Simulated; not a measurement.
# Al48CN47 defect cell: magnetic states, part 2 of 4


DFT PBE, scalar-relativistic, plane waves, PAW, and further levels as typed in the inputs. Earlier steps stand in the parts before.

## Step 3: Charge -1, relaxed

It takes the final geometry of step 2.

input.yaml

```yaml
crystal:
  lattice:
    - [9.339, 0.0, 0.0]
    - [0.0, 10.78374833, 0.0]
    - [0.0, 0.0, 9.962]
  atoms:
    - { symbol: C, position: [0.0, -0.0002002249, 0.1936539433] }
    - { symbol: Al, position: [0.0, 0.1670365577, 0.250378997] }
    - { symbol: Al, position: [0.1668396433, 0.916498376, 0.2504336989] }
    - { symbol: Al, position: [0.8331603567, 0.916498376, 0.2504336989] }
    - { symbol: Al, position: [0.0, 0.0001078153, 0.0017733902] }
    - { symbol: "N", position: [0.0, 0.170539074, 0.4438101078] }
    - { symbol: "N", position: [0.0, 0.1682967594, 0.9369262282] }
    - { symbol: "N", position: [0.1697743802, 0.9152572534, 0.4438104993] }
    - { symbol: "N", position: [0.1677169015, 0.916413133, 0.936923797] }
    - { symbol: "N", position: [0.8302256198, 0.9152572534, 0.4438104993] }
    - { symbol: "N", position: [0.8322830985, 0.916413133, 0.936923797] }
    - { symbol: Al, position: [0.0, 0.0001315092, 0.4924535215] }
    - { symbol: "N", position: [0.3358706778, -0.001143979, 0.1910235986] }
    - { symbol: "N", position: [0.6641293222, -0.001143979, 0.1910235986] }
    - { symbol: "N", position: [0.1677842218, 0.2529314837, 0.1911823485] }
    - { symbol: "N", position: [0.169167586, 0.7473553543, 0.1911441194] }
    - { symbol: "N", position: [0.8322157782, 0.2529314837, 0.1911823485] }
    - { symbol: "N", position: [0.830832414, 0.7473553543, 0.1911441194] }
    - { symbol: Al, position: [0.0, 0.6684685703, 0.2492236819] }
    - { symbol: Al, position: [0.3319749661, 0.1656892623, 0.2490067071] }
    - { symbol: Al, position: [0.6680250339, 0.1656892623, 0.2490067071] }
    - { symbol: Al, position: [0.3322197934, -0.0006960415, 0.0002619052] }
    - { symbol: Al, position: [0.6677802066, -0.0006960415, 0.0002619052] }
    - { symbol: Al, position: [0.1654481768, 0.2496004199, 0.0003495538] }
    - { symbol: Al, position: [0.166775791, 0.7513605034, 0.0002827018] }
    - { symbol: Al, position: [0.8345518232, 0.2496004199, 0.0003495538] }
    - { symbol: Al, position: [0.833224209, 0.7513605034, 0.0002827018] }
    - { symbol: "N", position: [0.0, 0.6672020814, 0.440918366] }
    - { symbol: "N", position: [0.0, 0.6672896543, 0.9415063876] }
    - { symbol: "N", position: [0.3332083883, 0.1669389712, 0.4408016349] }
    - { symbol: "N", position: [0.3331853121, 0.1669683055, 0.9416114306] }
    - { symbol: "N", position: [0.6667916117, 0.1669389712, 0.4408016349] }
    - { symbol: "N", position: [0.6668146879, 0.1669683055, 0.9416114306] }
    - { symbol: Al, position: [0.333765455, -7.71395e-05, 0.5001334956] }
    - { symbol: Al, position: [0.666234545, -7.71395e-05, 0.5001334956] }
    - { symbol: Al, position: [0.1669838456, 0.2507921914, 0.4999752241] }
    - { symbol: Al, position: [0.1671780717, 0.7495832001, 0.5000622736] }
    - { symbol: Al, position: [0.8330161544, 0.2507921914, 0.4999752241] }
    - { symbol: Al, position: [0.8328219283, 0.7495832001, 0.5000622736] }
    - { symbol: Al, position: [0.0, 0.1661929538, 0.7471818317] }
    - { symbol: Al, position: [0.1661747286, 0.9168267258, 0.7472420861] }
    - { symbol: Al, position: [0.8338252714, 0.9168267258, 0.7472420861] }
    - { symbol: Al, position: [0.3341242432, 0.6659531538, 0.2501892814] }
    - { symbol: Al, position: [0.6658757568, 0.6659531538, 0.2501892814] }
    - { symbol: Al, position: [0.1669665944, 0.4177990153, 0.2500168478] }
    - { symbol: Al, position: [0.5, 0.9163869092, 0.2499895645] }
    - { symbol: Al, position: [0.8330334056, 0.4177990153, 0.2500168478] }
    - { symbol: "N", position: [0.0, -0.0002876903, 0.6867536814] }
    - { symbol: "N", position: [0.3341142173, 0.6662783591, 0.4415939936] }
    - { symbol: "N", position: [0.3335692185, 0.6667340531, 0.9412391098] }
    - { symbol: "N", position: [0.6658857827, 0.6662783591, 0.4415939936] }
    - { symbol: "N", position: [0.6664307815, 0.6667340531, 0.9412391098] }
    - { symbol: "N", position: [0.167054535, 0.4180483804, 0.4414773823] }
    - { symbol: "N", position: [0.1666689518, 0.4174172568, 0.9412940234] }
    - { symbol: "N", position: [0.5, 0.9166464044, 0.4414650929] }
    - { symbol: "N", position: [0.5, 0.9168710183, 0.9410803085] }
    - { symbol: "N", position: [0.832945465, 0.4180483804, 0.4414773823] }
    - { symbol: "N", position: [0.8333310482, 0.4174172568, 0.9412940234] }
    - { symbol: "N", position: [0.0, 0.5006988807, 0.1915589416] }
    - { symbol: "N", position: [0.5, 0.2490004864, 0.1916332717] }
    - { symbol: "N", position: [0.5, 0.7492144192, 0.1913488773] }
    - { symbol: Al, position: [0.0, 0.6666290889, 0.7505201472] }
    - { symbol: Al, position: [0.3332761458, 0.1665191192, 0.7505457742] }
    - { symbol: Al, position: [0.6667238542, 0.1665191192, 0.7505457742] }
    - { symbol: Al, position: [0.0, 0.5005709126, 0.000519088] }
    - { symbol: Al, position: [0.5, 0.2494103026, 0.000840184] }
    - { symbol: Al, position: [0.5, 0.7502290288, 0.0002301042] }
    - { symbol: "N", position: [0.3341488827, 0.0002428616, 0.6909891604] }
    - { symbol: "N", position: [0.6658511173, 0.0002428616, 0.6909891604] }
    - { symbol: "N", position: [0.1677577728, 0.2502958427, 0.6909053354] }
    - { symbol: "N", position: [0.1667112294, 0.7485241464, 0.6909350398] }
    - { symbol: "N", position: [0.8322422272, 0.2502958427, 0.6909053354] }
    - { symbol: "N", position: [0.8332887706, 0.7485241464, 0.6909350398] }
    - { symbol: Al, position: [0.0, 0.5005523282, 0.4998710715] }
    - { symbol: Al, position: [0.5, 0.2493328162, 0.4996504195] }
    - { symbol: Al, position: [0.5, 0.7502432055, 0.50027223] }
    - { symbol: "N", position: [0.3344842355, 0.499453196, 0.1913973357] }
    - { symbol: "N", position: [0.6655157645, 0.499453196, 0.1913973357] }
    - { symbol: Al, position: [0.3333082676, 0.6666952944, 0.750476209] }
    - { symbol: Al, position: [0.6666917324, 0.6666952944, 0.750476209] }
    - { symbol: Al, position: [0.1666849966, 0.4165283658, 0.7504176866] }
    - { symbol: Al, position: [0.5, 0.9169379528, 0.7504974375] }
    - { symbol: Al, position: [0.8333150034, 0.4165283658, 0.7504176866] }
    - { symbol: Al, position: [0.5, 0.4154461487, 0.2501467567] }
    - { symbol: Al, position: [0.3333691611, 0.5000309262, 0.0004252817] }
    - { symbol: Al, position: [0.6666308389, 0.5000309262, 0.0004252817] }
    - { symbol: "N", position: [0.5, 0.4164472488, 0.4415921097] }
    - { symbol: "N", position: [0.5, 0.4165739339, 0.9414462641] }
    - { symbol: Al, position: [0.3337323283, 0.4999799386, 0.5004439269] }
    - { symbol: Al, position: [0.6662676717, 0.4999799386, 0.5004439269] }
    - { symbol: "N", position: [0.0, 0.4995750018, 0.6912724586] }
    - { symbol: "N", position: [0.5, 0.2496241988, 0.6912202697] }
    - { symbol: "N", position: [0.5, 0.7497588196, 0.6914381413] }
    - { symbol: Al, position: [0.5, 0.4162472033, 0.7504339696] }
    - { symbol: "N", position: [0.3336433193, 0.4996154661, 0.6916051152] }
    - { symbol: "N", position: [0.6663566807, 0.4996154661, 0.6916051152] }
total_charge: -1
scf:
  occupations: { method: fixed }
output:
  forces: true
  stress: false
  eigenvalues: true
  efg: { quadrupole_moments_barn: { Al: 0.1466 } }
  charged_corrections: { epsilon: [8.2, 8.2, 9.7] }
kpoints:
  mp_grid: { grid: [1, 1, 1] }
hamiltonian:
  xc:
    exchange: pbe
    correlation: pbe
    exx: { coeff: 0.33, omega: 0.2079 }
relax:
  f_tol: 0.02
  max_steps: 60
```

Run with:

```bash
$ dft run input.yaml --threads 8 --pin off --max-ram 18432MiB --backend cpu --events-out ev --progress --plain --runs-dir out
```

The log of the run:

```text
Warning: RAYON_NUM_THREADS=8 ignored (pool sized by the plan → 8); use --threads N
exact exchange: scf.exx.singularity resolves to wigner_seitz, which cuts the screened interaction at the faces of the exchange supercell's Wigner-Seitz cell, so that each pair interacts once, at the shortest of its separations (the periodic images that this leaves out come, for a point-like exchange hole, to about 0.011 eV on a filled level). The cut falls within the interaction's reach, and what an exchange supercell this small leaves in the energy, the band gaps and, where it is computed, the pressure is not bounded here. The exchange supercell (the smallest cell that an SCF of this deck is solved on times the 1×1×1 mesh of the exchange sum) has its nearest image at L = 9.34 Å, 1.94 times the interaction's range 1/ω = 4.81 Å. A denser mesh of the exchange sum (kpoints.mp_grid; where a k-mesh is refused, the cell repeated along its short axes), shrinks what is left. The k-mesh (kpoints.mp_grid) can leave an error of its own, as it does under a semilocal functional: two runs of this structure under PBE, one on that k-mesh and one on a denser one or on the cell repeated (per cell), show about how large it is in the energy; in a metal the hybrid's can be larger than they show. Converge the k-mesh under the hybrid itself. See scf.exx.q_mesh
Engine: dft, x86_64-unknown-linux-gnu
Pseudopotentials: kind: paw
Pseudopotential: C, paw, valence charge 4, recommended cutoff 420 eV (normal), C.paw
Pseudopotential: Al, paw, valence charge 3, recommended cutoff 420 eV (normal), Al.paw
Pseudopotential: N, paw, valence charge 5, recommended cutoff 420 eV (normal), N.paw
Functional definition: unnamed
  parameter a_1 = 0.33
  parameter omega_1 = 0.2079/angstrom
  exchange = pbe_x + (-a_1)*pbe_x_sr(omega_1) + a_1*exact_x_sr(omega_1)
  correlation = pbe_c
davidson cushion auto → on  (no smearing: the cushion is to keep the highest requested band from converging to the state above it; pin scf.eigensolver.cushion to override)
Crystal: 96 atoms, lattice volume = 1003.267 Å³
Basis set: ecut = 420 eV, 19599 PW (Γ), exchange–correlation on 128×150×144 points (8 copies of the dense FFT grid, shifted against one another)
Bands: 288, of which v1, the nominal top of the filled ones, is band 192 counted from 1 (191 counted from 0)
Symmetry: 2 space group operations
Space group: Pm (ITA 6), of the structure as read, at distance tolerance 1.0e-4 Å
k-points: 1
Non-local potential: C, projectors of the file, l = 0: 2, l = 1: 2, l = 2: 1
Non-local potential: Al, projectors of the file, l = 0: 2, l = 1: 2, l = 2: 1
Non-local potential: N, projectors of the file, l = 0: 2, l = 1: 2, l = 2: 1
PAW form: soft (Blöchl's): semilocal exchange-correlation on the pseudo side does not see the compensation charge
PAW frozen core: C, regenerated for the run's functional, and the local potential with it (the file was generated under x = pbe(κ = 0.804, μ = 0.2195149727645171), c = pbe(β = 0.06672455060314922))
PAW frozen core: Al, regenerated for the run's functional, and the local potential with it (the file was generated under x = pbe(κ = 0.804, μ = 0.2195149727645171), c = pbe(β = 0.06672455060314922))
PAW frozen core: N, regenerated for the run's functional, and the local potential with it (the file was generated under x = pbe(κ = 0.804, μ = 0.2195149727645171), c = pbe(β = 0.06672455060314922))
PAW one-centre angular grid: C, 110 points (default); XC on 64 Gauss nodes
PAW one-centre angular grid: Al, 110 points (default); XC on 64 Gauss nodes
PAW one-centre angular grid: N, 110 points (default); XC on 64 Gauss nodes
Initial density: superposition of atomic densities (neutral atoms scaled as one to the charged cell's electrons: chi_scale 0, normalization atom), corrected by the library's trained network
Initial wavefunctions: pseudopotential atomic-orbital guess
[... 403 lines left out ...]
    - { symbol: Al, position: [0.8337971513268275, 0.9168570741055289, 0.747389707232689] }
    - { symbol: Al, position: [0.33408391228704654, 0.6660098582715087, 0.2501694651981111] }
    - { symbol: Al, position: [0.6659160877129535, 0.6660098582715087, 0.2501694651981111] }
    - { symbol: Al, position: [0.16697842589659323, 0.41777303732941234, 0.25000937180511695] }
    - { symbol: Al, position: [0.5, 0.9164507023239669, 0.2499817521824147] }
    - { symbol: Al, position: [0.8330215741034069, 0.41777303732941234, 0.25000937180511695] }
    - { symbol: N, position: [-1.2093128418521616e-22, -0.0002416571641942879, 0.6870495626701717] }
    - { symbol: N, position: [0.3340875984580327, 0.6662515151204846, 0.44158027497016217] }
    - { symbol: N, position: [0.3336174368665683, 0.6666689655317882, 0.9411795787542745] }
    - { symbol: N, position: [0.6659124015419674, 0.6662515151204846, 0.44158027497016217] }
    - { symbol: N, position: [0.6663825631334318, 0.6666689655317882, 0.9411795787542745] }
    - { symbol: N, position: [0.16705817446590773, 0.41797389605686813, 0.4414764737891417] }
    - { symbol: N, position: [0.1666827531888301, 0.4174245964059737, 0.9412367715953709] }
    - { symbol: N, position: [0.5, 0.9166156365994069, 0.44147687351339643] }
    - { symbol: N, position: [0.5, 0.9167768079979063, 0.941022306717189] }
    - { symbol: N, position: [0.8329418255340922, 0.41797389605686813, 0.4414764737891417] }
    - { symbol: N, position: [0.8333172468111699, 0.4174245964059737, 0.9412367715953709] }
    - { symbol: N, position: [-1.2093128418521616e-22, 0.50065283880638, 0.1915273142028939] }
    - { symbol: N, position: [0.5, 0.24914789859096625, 0.1915683296347573] }
    - { symbol: N, position: [0.5, 0.7492436884016651, 0.19135921604866324] }
    - { symbol: Al, position: [-1.2093128418521616e-22, 0.6666873986664721, 0.7504594526874709] }
    - { symbol: Al, position: [0.3332669486324573, 0.16654847064174758, 0.7504821547834428] }
    - { symbol: Al, position: [0.6667330513675427, 0.16654847064174758, 0.7504821547834428] }
    - { symbol: Al, position: [-1.2093128418521616e-22, 0.5005264356485929, 0.0005021033966541741] }
    - { symbol: Al, position: [0.5, 0.24939935249111184, 0.0007920853534486588] }
    - { symbol: Al, position: [0.5, 0.750175630150826, 0.00024406632094262182] }
    - { symbol: N, position: [0.3341421364218842, 0.0002568194611010183, 0.6909922830071313] }
    - { symbol: N, position: [0.6658578635781159, 0.0002568194611010183, 0.6909922830071313] }
    - { symbol: N, position: [0.16772671998762362, 0.2503471272097094, 0.6909219942894911] }
    - { symbol: N, position: [0.16673508872861936, 0.7485902214667839, 0.6909412630001257] }
    - { symbol: N, position: [0.8322732800123763, 0.2503471272097094, 0.6909219942894911] }
    - { symbol: N, position: [0.8332649112713806, 0.7485902214667839, 0.6909412630001257] }
    - { symbol: Al, position: [-1.2093128418521616e-22, 0.5004925362961079, 0.4998426861399427] }
    - { symbol: Al, position: [0.5, 0.24934728514113472, 0.49963892305723684] }
    - { symbol: Al, position: [0.5, 0.7502012388971406, 0.5002199205048005] }
    - { symbol: N, position: [0.33444059662484277, 0.49951876011675744, 0.19137557003237335] }
    - { symbol: N, position: [0.6655594033751573, 0.49951876011675744, 0.19137557003237335] }
    - { symbol: Al, position: [0.33331395416522586, 0.6667219942852536, 0.7504361823229295] }
    - { symbol: Al, position: [0.6666860458347742, 0.6667219942852536, 0.7504361823229295] }
    - { symbol: Al, position: [0.16668533551041567, 0.4165789566876756, 0.7503797051460463] }
    - { symbol: Al, position: [0.5, 0.9169502941899451, 0.7504640615505642] }
    - { symbol: Al, position: [0.8333146644895844, 0.4165789566876756, 0.7503797051460463] }
    - { symbol: Al, position: [0.5, 0.41556443437467283, 0.2501142348613951] }
    - { symbol: Al, position: [0.33337515879398383, 0.5000014039014762, 0.00040842315918137884] }
    - { symbol: Al, position: [0.6666248412060162, 0.5000014039014762, 0.00040842315918137884] }
    - { symbol: N, position: [0.5, 0.4164545456416462, 0.4415604708186067] }
    - { symbol: N, position: [0.5, 0.4165576916782565, 0.9413961771761686] }
    - { symbol: Al, position: [0.3337078261075609, 0.49996078094744933, 0.5004004824994444] }
    - { symbol: Al, position: [0.6662921738924391, 0.49996078094744933, 0.5004004824994444] }
    - { symbol: N, position: [-1.2093128418521616e-22, 0.4996293459109948, 0.6912376455417117] }
    - { symbol: N, position: [0.5, 0.24967673221313041, 0.6911995295686494] }
    - { symbol: N, position: [0.5, 0.7497795499717557, 0.6913790991108173] }
    - { symbol: Al, position: [0.5, 0.41629314750224106, 0.7503943278284039] }
    - { symbol: N, position: [0.33364675083329914, 0.4996540250195161, 0.691552264474196] }
    - { symbol: N, position: [0.6663532491667009, 0.4996540250195161, 0.691552264474196] }
```

Run time: 2.1 min. Hardware: 8 threads of AMD EPYC 7R43 (Zen 3), shared host; peak memory 3 GiB.

Step by step:

```csv
step,E - E(step 1) (eV/cell),largest force component (eV/Å)
1,0.0000,0.0589
2,-0.0006,0.0163
```

Step 1 is the start.

(Part 2 of 4 ends here.)
